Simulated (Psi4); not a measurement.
**GaCl3 (gallium trichloride (monomer)): BP86/cc-pVDZ-DK (sfX2C, sweep point 1)**

What is the vertical electron affinity of GaCl3 (gallium trichloride (monomer)) at BP86/cc-pVDZ-DK (sfX2C, sweep point 1)? 

The results are computed with Psi4 1.11.

### 1 Starting point

GaCl3: 4 atoms, total charge 0, spin state singlet. SMILES: `[Cl][Ga]([Cl])[Cl]`. The coordinates come from a PBE0-D4/def2-TZVP relaxation.

Bond lengths: Cl1–Ga2 2.112 Å, Ga2–Cl3 2.112 Å, Ga2–Cl4 2.112 Å. Angles: Cl1–Ga2–Cl3 120.0°, Cl1–Ga2–Cl4 120.0°, Cl3–Ga2–Cl4 120.0°.

### 2 A single-point energy at BP86/cc-pVDZ-DK (sfX2C, sweep point 1)

Contents of calc.in:

```
memory 1600 mb

molecule m {
  0 1
  Cl     1.63782563     0.70184428     3.56685806
  Ga     0.02607822    -0.02853486    -0.00963760
  Cl    -0.17064227    -3.77000362    -1.38252363
  Cl    -1.38838178     2.98255474    -2.21305826
  units au
  symmetry c1
}

set {
  puream true
  scf_type pk
  dft_radial_points 99
  dft_spherical_points 590
  relativistic x2c
}

energy("bp86/cc-pVDZ-DK")
```

Started as:

```
$ psi4 -n 1 calc.in calc.out
```

calc.out:

```text
[...]
  Running in c1 symmetry.
[...]
  Nuclear repulsion =  521.658164644787121
[...]
  Multiplicity = 1
[...]
  Nalpha       = 41
  Nbeta        = 41
[...]
    Number of basis functions: 81
[...]
    WARNING: The X2C and Dirac Hamiltonians have substatially different eigenvalues!
             This is probably caused by the recontraction of the basis set.
[...]
   @RKS iter   1: -3328.29070566820656   -2.24367e+00   1.49296e-02 DIIS/ADIIS
[...]
   @RKS iter   8: -3329.25476279094346   -9.75942e-08   5.27025e-07 DIIS
[...]
    Orbital Energies [Eh]
    ---------------------
    Doubly Occupied:
       1A   -375.817936     2A   -101.102408     3A   -101.102404
       4A   -101.102399     5A    -46.504345     6A    -40.511238
       7A    -40.508052     8A    -40.508052     9A     -9.264950
      10A     -9.264924    11A     -9.264919    12A     -7.026500
      13A     -7.026495    14A     -7.026490    15A     -7.019422
      16A     -7.019419    17A     -7.019413    18A     -7.018229
      19A     -7.018226    20A     -7.018220    21A     -5.530017
      22A     -3.725523    23A     -3.719741    24A     -3.719740
      25A     -0.815770    26A     -0.812775    27A     -0.812773
      28A     -0.792491    29A     -0.792488    30A     -0.763672
      31A     -0.745230    32A     -0.745222    33A     -0.459672
      34A     -0.369900    35A     -0.369892    36A     -0.332055
[...]
  @RKS Final Energy: -3329.25476279094346
   => Energetics <=
    Nuclear Repulsion Energy =            521.6581646447871208
    One-Electron Energy =               -5659.2608350528116716
    Two-Electron Energy =                1970.1774334809776974
    DFT Exchange-Correlation Energy =    -161.8295258638965777
    Empirical Dispersion Energy =           0.0000000000000000
    VV10 Nonlocal Energy =                  0.0000000000000000
    Total Energy =                      -3329.2547627909434595
[...]
 Multipole Moments:
 ------------------------------------------------------------------------------------
     Multipole            Electronic (a.u.)      Nuclear  (a.u.)        Total (a.u.)
 ------------------------------------------------------------------------------------
 L = 1.  Multiply by 2.5417464519 to convert [e a0] to [Debye]
 Dipole X            :         -0.0004282            0.0002860           -0.0001422
 Dipole Y            :         -0.0000419           -0.0000000           -0.0000419
 Dipole Z            :         -0.0001964            0.0000953           -0.0001010
 Magnitude           :                                                    0.0001794
[...]
```

Run time: 30 s. Hardware: 1 thread of Intel Xeon 6975P-C (Granite Rapids), shared host; peak memory 0.95 GiB.

### 3 The doublet anion, same level

Contents of calc.dat:

```
memory 1.6 GB

molecule {
  -1 2
  Cl     1.63782563     0.70184428     3.56685806
  Ga     0.02607822    -0.02853486    -0.00963760
  Cl    -0.17064227    -3.77000362    -1.38252363
  Cl    -1.38838178     2.98255474    -2.21305826
  units bohr
  symmetry c1
}

set reference uks
set puream true
set scf_type pk
set dft_radial_points 99
set dft_spherical_points 590
set maxiter 100
set relativistic x2c

e = energy('bp86/cc-pVDZ-DK')
```

Started as:

```
$ psi4 calc.dat calc.out -n 1
```

calc.out:

```text
[...]
  Running in c1 symmetry.
[...]
  Nuclear repulsion =  521.658164644787121
[...]
  Multiplicity = 2
[...]
  Nalpha       = 42
  Nbeta        = 41
[...]
    Number of basis functions: 81
[...]
    WARNING: The X2C and Dirac Hamiltonians have substatially different eigenvalues!
             This is probably caused by the recontraction of the basis set.
[...]
   @UKS iter   1: -3328.19157592184274   -2.14454e+00   1.52715e-02 ADIIS/DIIS
[...]
   @UKS iter  10: -3329.26714080480951   -2.62126e-07   7.72114e-07 DIIS
[...]
   @S^2 Observed:                7.516159751E-01
[...]
    Orbital Energies [Eh]
    ---------------------
    Alpha Occupied:
       1A   -375.556524     2A   -100.877776     3A   -100.877753
       4A   -100.877738     5A    -46.245333     6A    -40.250606
       7A    -40.249590     8A    -40.249590     9A     -9.041762
      10A     -9.041731    11A     -9.041715    12A     -6.801597
      13A     -6.801578    14A     -6.801565    15A     -6.797114
      16A     -6.797091    17A     -6.797078    18A     -6.796087
      19A     -6.796066    20A     -6.796053    21A     -5.271001
      22A     -3.463906    23A     -3.462343    24A     -3.462343
      25A     -0.582312    26A     -0.575698    27A     -0.575690
      28A     -0.535060    29A     -0.535057    30A     -0.523490
      31A     -0.514532    32A     -0.514525    33A     -0.242267
      34A     -0.157165    35A     -0.157156    36A     -0.126092
[...]
  @UKS Final Energy: -3329.26714080480951
   => Energetics <=
    Nuclear Repulsion Energy =            521.6581646447871208
    One-Electron Energy =               -5678.2415484774428478
    Two-Electron Energy =                1989.4748950065190911
    DFT Exchange-Correlation Energy =    -162.1586519786724523
    Empirical Dispersion Energy =           0.0000000000000000
    VV10 Nonlocal Energy =                  0.0000000000000000
    Total Energy =                      -3329.2671408048095145
[...]
 Multipole Moments:
 ------------------------------------------------------------------------------------
     Multipole            Electronic (a.u.)      Nuclear  (a.u.)        Total (a.u.)
 ------------------------------------------------------------------------------------
 L = 1.  Multiply by 2.5417464519 to convert [e a0] to [Debye]
 Dipole X            :         -0.0000638            0.0002860            0.0002222
 Dipole Y            :          0.0001098           -0.0000000            0.0001097
 Dipole Z            :         -0.0001139            0.0000953           -0.0000185
 Magnitude           :                                                    0.0002485
[...]
```

Wall time 31 s (1 thread of Intel Xeon 6975P-C (Granite Rapids), shared host); peak memory 0.95 GiB.

### 4 Results

Level: BP86/cc-pVDZ-DK (sfX2C, sweep point 1).

| quantity | value |
| --- | --- |
| singlet GaCl3: total energy | -3329.25476 Eh |
| singlet GaCl3: dipole moment | 0.00 D |
| singlet GaCl3: HOMO energy | -8.01 eV |
| singlet GaCl3: LUMO energy | -3.16 eV |
| singlet GaCl3: HOMO–LUMO gap | 4.85 eV |
| doublet anion: total energy | -3329.26714 Eh |
| doublet anion: HOMO energy (highest over α and β) | 2.46 eV |
| doublet anion: LUMO energy (lowest over α and β) | 3.01 eV |
| doublet anion: ⟨S²⟩ | 0.752 |
| vertical electron affinity (to the doublet anion) | 0.337 eV |

**Reading.** At fixed nuclei the extra electron is bound by 0.34 eV (7.8 kcal/mol). The basis has no diffuse functions, so the error can be as large as this value. The HOMO (doublet anion) lies at positive energy, 2.46 eV, as semi-local functionals often give for anions; only total energies tell whether the electron is bound.
